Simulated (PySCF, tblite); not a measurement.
**C5H11Ga: infrared bands, NMR shifts, spin-spin couplings, electronic excitations and core binding energies in gas and solvents**

Aim: compute the infrared bands, NMR shifts, spin-spin couplings, electronic excitations and core binding energies of C5H11Ga (`[CH3][GaH][CH]=C(C)C`), and see what a dielectric continuum does where one was used.

Computed with tblite 0.8.0 and PySCF 2.14.0, with density-fitted response routines of our own, on a single molecule, in the gas phase or a continuum. Atoms count from 0, in the outputs and in this text.

## 1. Starting geometry

17 atoms, charge 0, multiplicity 1; geometry from: force field or distance geometry start.

Bonds of the start (Å): C0–Ga1 1.91, Ga1–C2 2.07, C2–C3 1.35, C3–C4 1.49, C3–C5 1.46, C0–H6 1.12, C0–H7 1.13, C0–H8 1.11, Ga1–H9 1.65, C2–H10 1.07, C4–H11 1.11, C4–H12 1.11, C4–H13 1.10, C5–H14 1.10, C5–H15 1.10, C5–H16 1.12.

## 2. Geometry optimisation with GFN2-xTB

The job: settings as JSON, then the geometry in Å.

```
{"job": {"kind": "relax", "xc": "GFN2-xTB", "basis": "xTB"}, "charge": 0, "multiplicity": 1}
C      3.352200    -0.123300    -0.047600
Ga     1.550200     0.389300     0.340100
C     -0.079300    -0.868200     0.131200
C     -1.210400    -0.174700    -0.097000
C     -2.458200    -0.978100    -0.256000
C     -1.309700     1.279700    -0.169000
H      3.969500     0.218900    -0.913200
H      3.870900     0.262500     0.878100
H      3.324800    -1.231200    -0.063400
H      1.298400     1.609300     1.428800
H     -0.046900    -1.940100     0.179100
H     -2.674400    -1.117600    -1.335800
H     -2.319100    -1.947100     0.272400
H     -3.265700    -0.381500     0.184000
H     -0.311900     1.715000     0.011200
H     -1.717300     1.566900    -1.153300
H     -1.980100     1.732200     0.600700
```

The run is started by

```sh
$ OMP_NUM_THREADS=1 python probes_run.py task.json out
```

One launch serves the whole session: the jobs run in the order shown.

The log of the run:

```text
step      E/eV     max force
  0    -474.06401    2.285
  1    -474.26839    1.380
  2    -474.32958    0.762
  3    -474.36729    0.554
  4    -474.42241    0.597
  5    -474.44717    0.526
  6    -474.48004    0.558
  7    -474.50694    0.724
  8    -474.53571    0.597
  9    -474.55895    0.341
 10    -474.58131    0.347
 11    -474.60027    0.328
 12    -474.61430    0.310
 13    -474.62474    0.234
 14    -474.63270    0.221
 15    -474.63847    0.187
 16    -474.64231    0.142
 17    -474.64469    0.124
 18    -474.64664    0.120
 19    -474.64882    0.150
 20    -474.65101    0.160
 21    -474.65284    0.129
 22    -474.65430    0.094
 23    -474.65567    0.084
 24    -474.65708    0.084
 25    -474.65822    0.080
 26    -474.65890    0.076
 27    -474.65938    0.050
 28    -474.65990    0.061
 29    -474.66049    0.076
 30    -474.66111    0.082
 31    -474.66178    0.081
 32    -474.66257    0.071
 33    -474.66359    0.086
 34    -474.66475    0.094
 35    -474.66579    0.085
 36    -474.66658    0.063
 37    -474.66720    0.052
 38    -474.66774    0.058
 39    -474.66825    0.051
 40    -474.66875    0.056
 41    -474.66927    0.056
 42    -474.66983    0.059
 43    -474.67045    0.068
 44    -474.67116    0.062
 45    -474.67193    0.067
 46    -474.67271    0.066
 47    -474.67347    0.076
 48    -474.67432    0.080
 49    -474.67532    0.078
 50    -474.67652    0.098
 51    -474.67796    0.099
 52    -474.67947    0.077
 53    -474.68057    0.071
 54    -474.68129    0.067
 55    -474.68197    0.055
 56    -474.68261    0.060
 57    -474.68296    0.055
 58    -474.68328    0.073
 59    -474.68357    0.053
 60    -474.68418    0.039
 61    -474.68450    0.045
 62    -474.68482    0.037
 63    -474.68500    0.038
 64    -474.68523    0.041
 65    -474.68554    0.065
 66    -474.68596    0.070
 67    -474.68638    0.046
 68    -474.68673    0.042
 69    -474.68701    0.038
 70    -474.68726    0.045
 71    -474.68752    0.052
 72    -474.68779    0.050
 73    -474.68814    0.044
 74    -474.68857    0.057
 75    -474.68906    0.058
 76    -474.68962    0.070
 77    -474.69033    0.080
 78    -474.69127    0.070
 79    -474.69241    0.088
 80    -474.69346    0.085
 81    -474.69422    0.067
 82    -474.69484    0.064
 83    -474.69546    0.068
 84    -474.69541    0.104
 85    -474.69634    0.055
 86    -474.69655    0.027
 87    -474.69672    0.022
 88    -474.69678    0.022
 89    -474.69696    0.026
 90    -474.69713    0.032
 91    -474.69733    0.035
 92    -474.69750    0.039
 93    -474.69770    0.038
 94    -474.69792    0.027
 95    -474.69820    0.030
 96    -474.69851    0.036
 97    -474.69879    0.039
 98    -474.69908    0.038
 99    -474.69946    0.046
100    -474.69992    0.049
101    -474.70039    0.061
102    -474.70088    0.059
103    -474.70139    0.045
104    -474.70193    0.054
105    -474.70246    0.054
106    -474.70294    0.053
107    -474.70335    0.038
108    -474.70367    0.067
109    -474.70385    0.041
110    -474.70418    0.030
111    -474.70437    0.044
112    -474.70454    0.033
113    -474.70471    0.023
114    -474.70494    0.039
115    -474.70507    0.033
116    -474.70515    0.022
117    -474.70521    0.019
118    -474.70529    0.022
119    -474.70538    0.019
120    -474.70548    0.020
121    -474.70554    0.018
122    -474.70559    0.016
123    -474.70565    0.019
124    -474.70572    0.020
125    -474.70580    0.023
126    -474.70588    0.019
127    -474.70593    0.015
128    -474.70598    0.018
129    -474.70604    0.026
130    -474.70611    0.028
131    -474.70621    0.023
132    -474.70629    0.020
133    -474.70635    0.016
134    -474.70640    0.027
135    -474.70647    0.034
136    -474.70656    0.030
137    -474.70668    0.029
138    -474.70683    0.027
139    -474.70702    0.032
140    -474.70726    0.048
141    -474.70751    0.046
142    -474.70770    0.030
143    -474.70780    0.037
144    -474.70788    0.021
145    -474.70794    0.014
146    -474.70798    0.009
```

Hardware: 1 thread of Intel Xeon Platinum 8259CL at 2.50GHz, shared host.

Along the way: (not every step is listed)

```tsv
step	energy from step 0 (eV)	largest force (eV/Å)
0	0.0000	2.2846
1	-0.2044	1.3803
2	-0.2656	0.7617
3	-0.3033	0.5536
4	-0.3584	0.5970
5	-0.3832	0.5263
6	-0.4160	0.5584
7	-0.4429	0.7241
8	-0.4717	0.5971
21	-0.5888	0.1293
34	-0.6007	0.0938
47	-0.6095	0.0756
60	-0.6202	0.0394
73	-0.6241	0.0437
86	-0.6325	0.0272
99	-0.6354	0.0461
112	-0.6405	0.0334
125	-0.6418	0.0226
138	-0.6428	0.0266
141	-0.6435	0.0462
142	-0.6437	0.0295
143	-0.6438	0.0365
144	-0.6439	0.0215
145	-0.6439	0.0139
146	-0.6440	0.0092
```

Close pairs (by a distance rule), those that changed most:

```tsv
bond	before (Å)	after (Å)	change (Å)
C0–Ga1	1.913	2.032	+0.119
Ga1–C2	2.069	2.007	-0.062
Ga1–H9	1.654	1.598	-0.056
C3–C5	1.460	1.499	+0.039
C0–H7	1.129	1.095	-0.034
C5–H16	1.117	1.090	-0.026
C4–H12	1.112	1.087	-0.025
C0–H6	1.117	1.095	-0.022
```

The next job starts from the end point, and lists it.

## 3. Infrared spectrum with GFN2-xTB

The job: settings as JSON, then the geometry in Å.

```
{"job": {"kind": "ir", "xc": "GFN2-xTB", "basis": "xTB"}, "charge": 0, "multiplicity": 1}
C      3.505162    -0.383747     0.263462
Ga     1.689757     0.526119     0.189820
C      0.001882    -0.535385    -0.035880
C     -1.259743    -0.106113    -0.115701
C     -2.432597    -1.030617    -0.280794
C     -1.613676     1.348855    -0.045968
H      4.182193     0.010629    -0.501085
H      3.993046    -0.228013     1.231044
H      3.414662    -1.463843     0.106476
H      1.685223     2.118183     0.331023
H      0.167366    -1.616523    -0.097735
H     -2.996340    -0.767270    -1.175610
H     -2.115114    -2.067346    -0.360260
H     -3.104874    -0.935291     0.571861
H     -0.711937     1.950616     0.087516
H     -2.116850     1.657318    -0.962637
H     -2.295159     1.534458     0.784557
```

The log of the run:

```text
mode    cm-1     km/mol
  1      36.1      2.01
  2      46.9      0.02
  3      93.6      0.31
  4     105.4      0.26
  5     123.9      0.10
  6     168.1      1.09
  7     172.3      5.88
  8     295.8     10.93
  9     325.0     73.47
 10     405.3      0.01
 11     434.1      0.30
 12     498.2     10.80
 13     523.3    180.51
 14     588.6    102.75
 15     622.8     44.99
 16     691.9    320.46
 17     783.5     25.28
 18     872.9      0.03
 19     968.4      0.03
 20     982.2      1.20
 21    1064.4     11.97
 22    1069.5      8.56
 23    1127.0     49.32
 24    1270.5     13.04
 25    1277.1      0.61
 26    1388.3     13.82
 27    1400.5      5.78
 28    1441.5      0.12
 29    1447.1      3.61
 30    1452.2     11.16
 31    1466.0     11.66
 32    1479.2     17.68
 33    1480.0     37.14
 34    1497.7    557.16
 35    1654.2    121.79
 36    2883.0     61.27
 37    2923.5     35.42
 38    2927.8     31.10
 39    2933.7     28.35
 40    2977.3     12.74
 41    2994.1      7.73
 42    2998.7     40.30
 43    3005.7      5.70
 44    3012.7     72.44
 45    3043.3     32.77
```

Hardware: 1 thread of Intel Xeon Platinum 8259CL at 2.50GHz, shared host.

The strongest bands and the atoms that carry them (share of the mass-weighted mode):

```tsv
cm⁻¹	km/mol	atoms
325	73.5	H9 75 %
523	180.5	H9 34 %, H8 27 %, C0 13 %
589	102.8	H7 38 %, H6 35 %, C0 16 %
692	320.5	H9 51 %, H8 21 %, C0 11 %
1498	557.2	H9 89 %
1654	121.8	C3 57 %, C2 35 %
2883	61.3	H10 92 %
3013	72.4	H11 39 %, H13 32 %, H16 12 %, H15 12 %
```

## 4. Relaxing the molecule at PBE0-D3(BJ)/def2-SVP

The job: settings as JSON, then the geometry in Å.

```
{"job": {"xc": "PBE0", "basis": "def2-SVP", "d3": "d3bj", "grid": 1, "shake": 0.01, "kind": "geom"}, "charge": 0, "multiplicity": 1}
C      3.525570    -0.409300     0.267640
Ga     1.684080     0.521590     0.187660
C     -0.018320    -0.537700    -0.044530
C     -1.226510    -0.103860    -0.119230
C     -2.435410    -1.037300    -0.291350
C     -1.617580     1.353670    -0.048350
H      4.191770     0.008630    -0.500840
H      4.008500    -0.222560     1.225990
H      3.412830    -1.458440     0.125830
H      1.682530     2.115750     0.341050
H      0.158500    -1.619440    -0.088910
H     -2.990540    -0.766350    -1.168910
H     -2.143400    -2.057130    -0.369860
H     -3.121560    -0.932530     0.578870
H     -0.716380     1.939850     0.087780
H     -2.117380     1.671370    -0.955160
H     -2.293220     1.545570     0.782500
```

The log of the run:

```text
step   0  E = -2121.09604474  max force = 0.095397
step   1  E = -2121.10799670  max force = 0.019539
step   2  E = -2121.10873449  max force = 0.004777
step   3  E = -2121.10881130  max force = 0.002123
step   4  E = -2121.10886580  max force = 0.000792
step   5  E = -2121.10887887  max force = 0.000594
step   6  E = -2121.10888219  max force = 0.000426
optimisation converged
```

Run time: 1.8 min. Hardware: 1 thread of Intel Xeon Platinum 8259CL at 2.50GHz, shared host; peak memory 0.7 GiB.

Along the way:

```tsv
step	energy from step 0 (eV)	largest force component (eV/Å)
0	0.0000	4.9055
1	-0.3252	1.0047
2	-0.3453	0.2456
3	-0.3474	0.1092
4	-0.3489	0.0407
5	-0.3492	0.0305
6	-0.3493	0.0219
```

Distances of close pairs at the start and the end, largest changes first:

```tsv
bond	before (Å)	after (Å)	change (Å)
C0–Ga1	2.065	1.971	-0.094
Ga1–C2	2.018	1.947	-0.072
C2–C3	1.286	1.353	+0.067
C0–H8	1.065	1.100	+0.035
C3–C4	1.537	1.502	-0.035
C4–H12	1.064	1.099	+0.035
C4–H11	1.073	1.104	+0.030
Ga1–H9	1.602	1.579	-0.023
```

The end geometry stands in the next job.

```tsv
at the end point	value
rotational constants (GHz, main isotopes)	6.276, 1.057, 0.920
dipole moment (D)	1.18
```

## 5. Nuclear shieldings: PBE0/pcSseg-1

The job: settings as JSON, then the geometry in Å.

```
{"job": {"kind": "nmr", "xc": "PBE0", "basis": "pcSseg-1"}, "charge": 0, "multiplicity": 1}
C      3.414638    -0.563834     0.245086
Ga     1.711771     0.424868     0.169859
C      0.035055    -0.539771    -0.047557
C     -1.217144    -0.031329    -0.107903
C     -2.422752    -0.912186    -0.268930
C     -1.530524     1.433357    -0.019400
H      4.107257    -0.197523    -0.530236
H      3.909565    -0.389152     1.214916
H      3.284874    -1.648106     0.113308
H      1.744744     1.998036     0.297779
H      0.103165    -1.634648    -0.127583
H     -2.997971    -0.627439    -1.166649
H     -2.152075    -1.973779    -0.350023
H     -3.109191    -0.790969     0.586807
H     -0.631305     2.049730     0.108153
H     -2.058716     1.770046    -0.927813
H     -2.213192     1.632020     0.824366
```

Level: GIAO PBE0/pcSseg-1 NMR shielding, non-relativistic, gas phase.

The log of the run:

```text
coarse grid: 60512 points
cycle   1  E = -2121.1310043114  dE = -2.611e-01  |g| = 1.057e+00  |ddm| = 3.677e+00
cycle   2  E = -2121.0571489010  dE =  7.386e-02  |g| = 1.244e+00  |ddm| = 1.341e+00
cycle   3  E = -2121.2560056519  dE = -1.989e-01  |g| = 8.341e-02  |ddm| = 8.527e-01
cycle   4  E = -2121.2568731333  dE = -8.675e-04  |g| = 3.626e-02  |ddm| = 8.997e-02
cycle   5  E = -2121.2571908338  dE = -3.177e-04  |g| = 8.011e-03  |ddm| = 3.540e-02
cycle   6  E = -2121.2572049534  dE = -1.412e-05  |g| = 3.607e-03  |ddm| = 9.890e-03
cycle   7  E = -2121.2572080106  dE = -3.057e-06  |g| = 7.087e-04  |ddm| = 3.305e-03
final grid: 128424 points
cycle   8  E = -2121.2571711974  dE =  6.805e-08  |g| = 1.013e-03  |ddm| = 2.417e-03
cycle   9  E = -2121.2571707446  dE =  4.528e-07  |g| = 1.659e-03  |ddm| = 2.463e-03
cycle  10  E = -2121.2571714665  dE = -7.219e-07  |g| = 1.630e-04  |ddm| = 1.498e-03
cycle  11  E = -2121.2571714735  dE = -6.966e-09  |g| = 2.525e-05  |ddm| = 1.741e-04
cycle  12  E = -2121.2571714737  dE = -1.664e-10  |g| = 2.152e-06  |ddm| = 2.803e-05
converged SCF energy = -2121.2571714737

GIAO shielding tensors (ppm)
atom      isotropic    diamagn.    paramagn.     s11        s22        s33       span
  0 C      186.760     253.792     -67.032    167.844    193.936    198.501     30.658
  1 Ga    1138.554    2639.711   -1501.157    906.787   1166.108   1342.767    435.980
  2 C       42.150     259.160    -217.010    -64.399     51.845    139.004    203.403
  3 C       13.511     259.433    -245.922   -113.219      0.044    153.707    266.926
  4 C      152.238     246.757     -94.519    128.007    143.183    185.523     57.516
  5 C      158.605     248.966     -90.362    143.420    149.537    182.856     39.435
  6 H       31.165      28.619       2.546     26.813     27.960     38.723     11.910
  7 H       31.223      28.729       2.493     26.942     27.944     38.781     11.839
  8 H       30.876      31.285      -0.408     25.895     28.913     37.822     11.927
  9 H       25.028      29.607      -4.579     20.087     21.516     33.482     13.395
 10 H       24.965      34.733      -9.768     21.983     23.334     29.577      7.593
 11 H       29.220      28.340       0.880     25.863     27.788     34.010      8.146
 12 H       29.400      30.245      -0.845     25.498     28.751     33.952      8.454
 13 H       29.195      28.351       0.844     25.928     27.655     34.003      8.075
 14 H       28.152      31.813      -3.660     22.484     28.990     32.982     10.498
 15 H       29.565      29.554       0.011     26.243     27.766     34.687      8.444
 16 H       29.571      29.567       0.005     26.229     27.824     34.661      8.432
```

It took 39 s on 1 thread of Intel Xeon Platinum 8259CL at 2.50GHz, shared host; peak memory 0.93 GiB.

Shifts follow as δ = σ(reference) − σ, with reference shieldings (ppm) from runs at the same level and on the same kind of geometry: ¹H TMS 31.27, ¹³C TMS 184.4, ⁷¹Ga GaH4- 1710. The references are single molecules in the gas phase. Shifts against hydride references such as AlH4− lie on their own scale. Atoms listed in one row are averaged.

```tsv
atoms	environment	σ (ppm)	δ (ppm)
C3	fully substituted alkene carbon	13.5	170.9
C2	alkene CH	42.1	142.3
C4	allylic methyl carbon	152.2	32.2
C5	allylic methyl carbon	158.6	25.8
C0	methyl carbon bonded to Ga	186.8	-2.4
H10	hydrogen on an alkene CH	24.96	6.30
H9	hydrogen on a Ga bonded to 2 C	25.03	6.24
H14, H15, H16	hydrogen on an allylic methyl carbon	29.10	2.17
H11, H12, H13	hydrogen on an allylic methyl carbon	29.27	2.00
H6, H7, H8	hydrogen on a methyl carbon bonded to Ga	31.09	0.18
Ga1	Ga bonded to 2 C, H	1139	572
```

The run also stored atomic charges by several schemes (e):

```tsv
atoms	Mulliken	IAO	Hirshfeld	ESP fit
C0	-0.69	-0.73	-0.25	-0.79
Ga1	0.75	0.67	0.44	0.91
C2	-0.43	-0.48	-0.21	-0.78
C3	-0.36	0.08	0.03	0.53
C4	-0.18	-0.42	-0.12	-0.56
C5	-0.20	-0.42	-0.12	-0.74
```

Mayer bond orders: C0–Ga1 0.90, Ga1–C2 0.85, C2–C3 1.80, C3–C4 1.07, C3–C5 1.07.

(Continued in part 2 of 3.)
